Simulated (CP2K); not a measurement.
# GFN1-xTB run of B2H4S2 (SMILES BSBS)

What is the energy change on altering one bond length of B2H4S2 at GFN1-xTB? 

The calculation is run with CP2K 2026.2.

1 further run of the same task is left out (set aside as unsound or not needed).

## 1. The system as given

B2H4S2: 8 atoms, total charge 0, spin state singlet. SMILES: `BSBS`. The coordinates come from a GFN2-xTB relaxation. This is one conformer, not always the lowest.

Bond lengths: B1–S2 1.766 Å, S2–B3 1.806 Å, B3–S4 1.774 Å, B1–H5 1.167 Å, B1–H6 1.166 Å, B3–H7 1.167 Å, S4–H8 1.330 Å. Angles: B1–S2–B3 104.7°, S2–B3–S4 119.0°, S2–B1–H5 120.5°, S2–B1–H6 117.0°, S2–B3–H7 120.8°, S4–B3–H7 120.2°, B3–S4–H8 98.1°, H5–B1–H6 122.5°.

## 2. A single-point energy at GFN1-xTB

molecule.xyz reads:

```xyz
8

B     -0.402100     1.781110    -0.693590
S     -0.466180     0.864180     0.814090
B      0.165480    -0.772000     0.383800
S      0.231970    -2.025390     1.636870
H     -0.000080     1.285600    -1.670860
H     -0.779380     2.883570    -0.659620
H      0.523100    -1.007600    -0.701820
H      0.727200    -3.009470     0.891130
```

qs.inp reads:

```
&global
 project qs
 run_type ENERGY
 print_level MEDIUM
&end global

&force_eval
 method QS
 &dft
  &qs
   method XTB
   eps_default 1.0E-10
   &xtb
    gfn_type 1
    check_atomic_charges F
   &end xtb
  &end qs
  &poisson
   periodic NONE
   poisson_solver ANALYTIC
  &end poisson
  &scf
   scf_guess ATOMIC
   eps_scf 1.0E-07
   max_scf 80
   added_mos 2
   &diagonalization
    algorithm STANDARD
   &end diagonalization
   &mixing
    method DIRECT_P_MIXING
    alpha 0.4
   &end mixing
  &end scf
  # extra output
  &print
   &moments
    periodic F
    reference COM
    max_moment 1
   &end moments
   &mo ON
    energies T
    occupation_numbers T
    ndigits 6
    &each
     qs_scf 0
    &end each
    add_last NUMERIC
   &end mo
   &hirshfeld OFF
   &end hirshfeld
  &end print
 &end dft
 &subsys
  # box in angstrom
  &cell
   abc 17.5 21.9 19.3
   periodic NONE
  &end cell
  &topology
   coord_file_name molecule.xyz
   coord_file_format XYZ
   &center_coordinates
   &end center_coordinates
  &end topology
 &end subsys
&end force_eval
```

Command:

```
$ OMP_NUM_THREADS=1 cp2k.psmp qs.inp > qs.out
```

The program printed:

```text
CP2K| version string:                                       CP2K version 2026.2
 CP2K| Input file name                                                    qs.inp

 GLOBAL| Basis set file name                                           BASIS_SET
 GLOBAL| Potential file name                                           POTENTIAL
 GLOBAL| Coordinate file name                                       molecule.xyz
 GLOBAL| Method name                                                        CP2K
 GLOBAL| Project name                                                         qs
 GLOBAL| Run type                                                         ENERGY
 GLOBAL| FFT library                                                       FFTW3
 GLOBAL| Diagonalization library                                       ScaLAPACK
 GLOBAL| Global print level                                               MEDIUM
 GLOBAL| Total number of message passing processes                             1
 GLOBAL| Number of threads for this process                                    1
 GLOBAL| CPU model name                          AMD EPYC 9R45 96-Core Processor

 CELL| Volume [angstrom^3]:                                          7396.725000
 CELL| Vector a [angstrom]:      17.500     0.000     0.000   |a| =    17.500000
 CELL| Vector b [angstrom]:       0.000    21.900     0.000   |b| =    21.900000
 CELL| Vector c [angstrom]:       0.000     0.000    19.300   |c| =    19.300000
 CELL| Angle (b,c), alpha [degree]:                                    90.000000
 CELL| Angle (a,c), beta  [degree]:                                    90.000000
 CELL| Angle (a,b), gamma [degree]:                                    90.000000
 CELL| Numerically orthorhombic:                                             YES
 CELL| Periodicity                                                          NONE

 GENERATE|  Preliminary Number of Bonds generated:                             0
 GENERATE|  Achieved consistency in connectivity generation.

 xTB| Parameter file                                             xTB1_parameters
 xTB| Basis expansion STO-NG                                                   6
 xTB| Basis expansion STO-NG for Hydrogen                                      4
 xTB| Repulsive pair potential accuracy                               0.1000E-09
 xTB| Repulsive enhancement factor                                      0.000000
 xTB| Halogen interaction potential                                            T
 xTB| Halogen interaction potential cutoff radius                         20.000
 xTB| Nonbonded interactions                                                   F
 xTB| vdW potential type:                                              DFTD3(BJ)
 xTB| D3 Dispersion: Parameter                                         dftd3.dat
 xTB| Huckel constants ks kp kd                        1.850     2.250     2.000
 xTB| Huckel constants ksp k2sh                                  2.080     2.850
 xTB| Mataga-Nishimoto exponent                                            2.000
 xTB| Repulsion potential exponent                                         1.500
 xTB| Coordination number scaling kcn(s) kcn(p) kc     0.006    -0.003    -0.005
 xTB| Electronegativity scaling                                           -0.007
 xTB| Halogen potential scaling kxr kx2                          1.300     0.440
 xTB| SCC mixer:                                                       AUTO
 xTB| tblite accuracy:                                                 1.000E+00
 xTB| tblite SCC mixer damping:                                            0.400
 xTB| tblite SCC mixer iterations:                                           250
 xTB| tblite SCC mixer memory:                                               250
 xTB| tblite SCC mixer solver:                                         GVD
 xTB| tblite SCC mixer omega0:                                         1.000E-02
 xTB| tblite SCC mixer min weight:                                     1.000E+00
 xTB| tblite SCC mixer max weight:                                     1.000E+05
 xTB| tblite SCC mixer weight factor:                                  1.000E-02

 vdW POTENTIAL|                                                   Pair Potential
 vdW POTENTIAL|          DFT-D3 (Version 3.1)
 vdW POTENTIAL|          Potential Form: S. Grimme et al, JCP 132: 154104 (2010)
 vdW POTENTIAL|          BJ Damping: S. Grimme et al, JCC 32: 1456 (2011)
 vdW POTENTIAL|          Cutoff Radius [Bohr]:                             15.00
 vdW POTENTIAL|          s6 Scaling Factor:                               1.0000
 vdW POTENTIAL|          a1 Damping Factor:                               0.6300
 vdW POTENTIAL|          s8 Scaling Factor:                               2.4000
 vdW POTENTIAL|          a2 Damping Factor:                               5.0000
 vdW POTENTIAL|          Cutoff for CN calculation:                   0.1000E-05

 ATOMIC KIND INFORMATION

  1. Atomic kind: B                                     Number of atoms:       2

     Orbital Basis Set                                              Boron_STO-6G

       Number of orbital shell sets:                                           2
       Number of orbital shells:                                               2
       Number of primitive Cartesian functions:                               12
       Number of Cartesian basis functions:                                    4
       Number of spherical basis functions:                                    4
       Norm type:                                                              2

     AE Potential information for                                          Boron
       Gaussian exponent of the core charge distribution:               2.974420
       Electronic configuration (s p d ...):                       2   1   0   0

  2. Atomic kind: S                                     Number of atoms:       2

     Orbital Basis Set                                             Sulfur_STO-6G

       Number of orbital shell sets:                                           3
       Number of orbital shells:                                               3
       Number of primitive Cartesian functions:                               18
       Number of Cartesian basis functions:                                   10
       Number of spherical basis functions:                                    9
       Norm type:                                                              2

     AE Potential information for                                         Sulfur
       Gaussian exponent of the core charge distribution:               1.922338
       Electronic configuration (s p d ...):                       2   4   0   0

  3. Atomic kind: H                                     Number of atoms:       4

     Orbital Basis Set                                           Hydrogen_STO-4G

       Number of orbital shell sets:                                           2
       Number of orbital shells:                                               2
       Number of primitive Cartesian functions:                               16
       Number of Cartesian basis functions:                                    2
       Number of spherical basis functions:                                    2
       Norm type:                                                              2

     AE Potential information for                                       Hydrogen
       Gaussian exponent of the core charge distribution:              12.500000
       Electronic configuration (s p d ...):                       1   0   0   0

 MOLECULE KIND INFORMATION

 All atoms are their own molecule, skipping detailed information

 TOTAL NUMBERS AND MAXIMUM NUMBERS

  Total number of            - Atomic kinds:                                   3
                             - Atoms:                                          8
                             - Shell sets:                                    18
                             - Shells:                                        18
                             - Primitive Cartesian functions:                124
                             - Cartesian basis functions:                     36
                             - Spherical basis functions:                     34

  Maximum angular momentum of the orbital basis functions:                     2

 MODULE QUICKSTEP: ATOMIC COORDINATES IN ANGSTROM

   Atom Kind Element         X             Y             Z       Z(eff)     Mass
      1    1 B     5      8.373990     12.794060      8.973405   3.0000  10.8110
      2    2 S    16      8.309910     11.877130     10.481085   6.0000  32.0650
      3    1 B     5      8.941570     10.240950     10.050795   3.0000  10.8110
      4    2 S    16      9.008060      8.987560     11.303865   6.0000  32.0650
      5    3 H     1      8.776010     12.298550      7.996135   1.0000   1.0079
      6    3 H     1      7.996710     13.896520      9.007375   1.0000   1.0079
      7    3 H     1      9.299190     10.005350      8.965175   1.0000   1.0079
      8    3 H     1      9.503290      8.003480     10.558125   1.0000   1.0079

 SCF PARAMETERS         Density guess:                                    ATOMIC
                        --------------------------------------------------------
                        max_scf:                                              80
                        max_scf_history:                                       0
                        max_diis:                                              4
                        --------------------------------------------------------
                        eps_scf:                                        1.00E-07
                        eps_scf_history:                                0.00E+00
                        eps_diis:                                       1.00E-01
                        eps_eigval:                                     1.00E-05
                        --------------------------------------------------------
                        level_shift [a.u.]:                             0.000000
                        added MOs                                         2    0
                        --------------------------------------------------------
                        Mixing method:                           DIRECT_P_MIXING
                        --------------------------------------------------------
                        No outer SCF

 PW_GRID| Information for grid number                                          1
 PW_GRID| Cutoff [a.u.]                                                      1.0
 PW_GRID| spherical cutoff:                                                   NO
 PW_GRID|   Bounds   1             -7       7                Points:          15
 PW_GRID|   Bounds   2            -10       9                Points:          20
 PW_GRID|   Bounds   3             -9       8                Points:          18
 PW_GRID| Volume element (a.u.^3)   9.244         Volume (a.u.^3)     49915.5751
 PW_GRID| Grid span                                                    FULLSPACE

 POISSON| Solver                                                        ANALYTIC
 POISSON| Periodicity                                                       NONE

 Extrapolation method: initial_guess

 Number of electrons:                                                         22
 Number of occupied orbitals:                                                 11
 Number of molecular orbitals:                                                13

 Number of orbital functions:                                                 34
 Number of independent orbital functions:                                     34

 SCF WAVEFUNCTION OPTIMIZATION

  Step     Update method      Time    Convergence         Total energy    Change
  ------------------------------------------------------------------------------
     1 P_Mix/Diag. 0.40E+00    0.0     0.47807224       -12.3455332574 -1.23E+01
     2 P_Mix/Diag. 0.40E+00    0.0     0.20301359       -12.3396432989  5.89E-03
     3 P_Mix/Diag. 0.40E+00    0.0     0.05431892       -12.3564880195 -1.68E-02
     4 DIIS/Diag.  0.17E-01    0.0     0.01993575       -12.3676943125 -1.12E-02
     5 DIIS/Diag.  0.60E-02    0.0     0.00638578       -12.3846953614 -1.70E-02
     6 DIIS/Diag.  0.30E-02    0.0     0.00438757       -12.3847199807 -2.46E-05
     7 DIIS/Diag.  0.23E-02    0.0     0.00186738       -12.3847202429 -2.62E-07
     8 DIIS/Diag.  0.27E-03    0.0     0.00022305       -12.3847264610 -6.22E-06
     9 DIIS/Diag.  0.56E-04    0.0     0.00007722       -12.3847265623 -1.01E-07
    10 DIIS/Diag.  0.34E-04    0.0     0.00003660       -12.3847265645 -2.15E-09
    11 DIIS/Diag.  0.68E-05    0.0     0.00000753       -12.3847265655 -1.02E-09
    12 DIIS/Diag.  0.21E-05    0.0     0.00000328       -12.3847265656 -3.65E-11
    13 DIIS/Diag.  0.33E-05    0.0     0.00000235       -12.3847265656  1.79E-12
    14 DIIS/Diag.  0.17E-05    0.0     0.00000138       -12.3847265656 -5.33E-12
    15 DIIS/Diag.  0.11E-06    0.0     0.00000020       -12.3847265656 -2.35E-12
    16 DIIS/Diag.  0.12E-06    0.0     0.00000011       -12.3847265656  1.07E-14
    17 DIIS/Diag.  0.44E-07    0.0     0.00000003       -12.3847265656 -1.60E-14

  *** SCF run converged in    17 steps ***

  Core Hamiltonian energy:                                    -12.49403157822941
  Repulsive potential energy:                                   0.10273793745560
  Electronic energy:                                            0.00865223869555
  DFTB3 3rd order energy:                                       0.00068781241545
  Dispersion energy:                                           -0.00277297589652
  Correction for halogen bonding:                               0.00000000000000

  Total energy:                                               -12.38472656555932

 MULLIKEN POPULATION ANALYSIS

  # Atom   Element   Kind        Atomic population                    Net charge
       1     B          1                 2.778284                      0.221716
       3     B          1                 2.739559                      0.260441
       2     S          2                 6.167995                     -0.167995
       4     S          2                 6.184286                     -0.184286
       5     H          3                 1.090280                     -0.090280
       6     H          3                 1.081818                     -0.081818
       7     H          3                 1.091862                     -0.091862
       8     H          3                 0.865916                      0.134084
 # Total charge                          22.000000                      0.000000

 TB_DIPOLE| Dipole type                                             non-periodic
 TB_DIPOLE| Ref. Point [Bohr]      16.38248792      20.26061610      19.80618366
 TB_DIPOLE| Moment [a.u.]           0.19415041      -0.45549595      -0.19552778
 TB_DIPOLE| Moment [Debye]          0.49348106      -1.15775511      -0.49698201
 TB_DIPOLE| Derivative [a.u.]       0.00000000       0.00000000       0.00000000

 MO| EIGENVALUES AND OCCUPATION NUMBERS
 MO|
 MO|  Index      Eigenvalue [a.u.]        Eigenvalue [eV]             Occupation
 MO|      1              -0.867421             -23.603739               2.000000
 MO|      2              -0.860733             -23.421729               2.000000
 MO|      3              -0.577910             -15.725724               2.000000
 MO|      4              -0.562139             -15.296578               2.000000
 MO|      5              -0.537747             -14.632830               2.000000
 MO|      6              -0.487908             -13.276648               2.000000
 MO|      7              -0.471082             -12.818795               2.000000
 MO|      8              -0.458623             -12.479760               2.000000
 MO|      9              -0.445938             -12.134584               2.000000
 MO|     10              -0.428933             -11.671869               2.000000
 MO|     11              -0.423869             -11.534068               2.000000
 MO|     12              -0.271480              -7.387358               0.000000
 MO|     13              -0.221015              -6.014127               0.000000
 MO| Sum:                                                              22.000000
 MO| E(Fermi):           -0.423869 a.u.        -11.534068 eV
 MO| Band gap:            0.152389 a.u.          4.146710 eV

 ENERGY| Total FORCE_EVAL ( QS ) energy [hartree]            -12.384726565559324

 MEMORY| Estimated peak process memory [MiB]                                 199

 -------------------------------------------------------------------------------
 ----                             MULTIGRID INFO                            ----
 -------------------------------------------------------------------------------
 total grid count     :          2162              cutoff [a.u.]            1.00

 -------------------------------------------------------------------------------
 -                                                                             -
 -                                T I M I N G                                  -
 -                                                                             -
 -------------------------------------------------------------------------------
 SUBROUTINE                       CALLS  ASD         SELF TIME        TOTAL TIME
                                MAXIMUM       AVERAGE  MAXIMUM  AVERAGE  MAXIMUM
 CP2K                                 1  1.0    0.005    0.005    0.092    0.092
 qs_init_subsys                       1  2.0    0.001    0.001    0.059    0.059
 qs_dispersion_pairpot_init           1  3.0    0.050    0.050    0.050    0.050
 qs_energies                          1  2.0    0.000    0.000    0.026    0.026
 scf_env_do_scf                       1  3.0    0.000    0.000    0.022    0.022
 scf_env_do_scf_inner_loop           17  4.0    0.001    0.001    0.022    0.022
 qs_scf_new_mos                      17  5.0    0.000    0.000    0.019    0.019
 calculate_dm_sparse                 18  6.0    0.000    0.000    0.010    0.010
 cp_dbcsr_plus_fm_fm_t               18  7.0    0.000    0.000    0.010    0.010
 dbcsr_multiply_generic              18  8.0    0.000    0.000    0.008    0.008
 eigensolver                         18  6.0    0.000    0.000    0.005    0.005
 copy_dbcsr_to_fm                    35  6.4    0.000    0.000    0.004    0.004
 make_m2s                            36  9.0    0.000    0.000    0.004    0.004
 parser_read_line                   370  3.1    0.000    0.000    0.004    0.004
 dbcsr_complete_redistribute         71  8.2    0.002    0.002    0.004    0.004
 -------------------------------------------------------------------------------

 -------------------------------------------------------------------------------
```

Wall time 0.92 s (1 thread of AMD EPYC 9R45 (Zen 5), shared host); peak memory 0.19 GiB.

(Continued in part 2 of 2.)
